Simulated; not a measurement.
This script for a single point in a Gaussian basis of C2H7AlO, SMILES [CH3][AlH][CH2]O with the program through its Python package holds a mistake.

Script `energy_c2h7alo.py`:
```python
'''Single point of C2H7AlO in a Gaussian basis.'''

import sys
import warnings

import dft
import numpy as np

GEOMETRY = '''
C    -1.76390    0.63160   -0.27740
Al   -0.37720   -0.30230    0.67890
C     1.50220   -0.04300    0.13050
O     2.17710   -1.25580   -0.23790
H    -2.50720   -0.06120   -0.76640
H    -2.36740    1.33580    0.42270
H    -1.33350    1.30900   -1.07850
H    -0.70450   -1.27090    1.87100
H     1.60370    0.71100   -0.64330
H     2.09090    0.35800    1.04140
H     1.74510   -1.46930   -1.12050
'''


def main() -> None:
    warnings.simplefilter('ignore', dft.DeckWarning)

    c2h7alo = dft.Crystal.molecule()
    for line in GEOMETRY.strip().splitlines():
        symbol, *xyz = line.split()
        c2h7alo = c2h7alo.atom(symbol, [float(v) for v in xyz])

    calculation = c2h7alo.calculation()
    calculation = calculation.basis(gaussian='def2-SVP')
    calculation = calculation.functional('r2SCAN')
    calculation = calculation.spin('collinear', total=1)
    calculation = calculation.forces()
    try:
        summary = calculation.run(threads=1).report
    except dft.DftError as error:
        sys.exit(f'{type(error).__name__}: {error}')

    print(f'E = {summary["free_energy_ev"]:.6f} eV = {summary["free_energy_ev"] / 27.211386246:.7f} Ha')
    print('converged:', summary['converged'], ' doubts:', summary['published_state_doubts'] or 'none')

    symbols = [site.symbol for site in c2h7alo.cartesian_sites]
    forces = np.array(summary['forces_ev_ang'])
    print('largest force', round(float(np.linalg.norm(forces, axis=1).max()), 4), 'eV/A, rms', round(float(np.sqrt((forces ** 2).mean())), 4))

    charges = summary['charge_distribution']
    print('dipole moment', round(4.803205 * float(np.linalg.norm(charges['dipole_moment_e_ang'])), 3), 'D')
    print('Mulliken:', [(s, round(q, 3)) for s, q in zip(symbols, charges['mulliken_charges_e'])])


if __name__ == '__main__':
    main()
```

```console
$ python energy_c2h7alo.py
GaussianBasisError: a molecule whose nuclei and cores have a total charge of 40 cannot have a net charge of 0 together with 1 unpaired electrons
```

Find the fault and give the corrected script.

The fault: the count of unpaired electrons doesn't fit the count of electrons. The change:

```diff
--- before
+++ after
@@ -34,3 +34,2 @@
     calculation = calculation.functional('r2SCAN')
-    calculation = calculation.spin('collinear', total=1)
     calculation = calculation.forces()
```

With that change:

```console
$ python energy_c2h7alo.py
E = -10822.610130 eV = -397.7235865 Ha
converged: True  doubts: none
largest force 2.2146 eV/A, rms 0.8197
dipole moment 2.148 D
Mulliken: [('C', -0.491), ('Al', 0.692), ('C', -0.165), ('O', -0.356), ('H', 0.079), ('H', 0.079), ('H', 0.071), ('H', -0.181), ('H', 0.032), ('H', 0.054), ('H', 0.186)]
```

Total energies depend on the basis set; only differences at equal settings carry meaning. The geometry is a force-field or estimated start, not a minimum of this method, and the basis set is short of its limit. Finished in 5.9 s on 1 thread of Arm Neoverse V1 (shared host), peak memory 0.21 GiB.
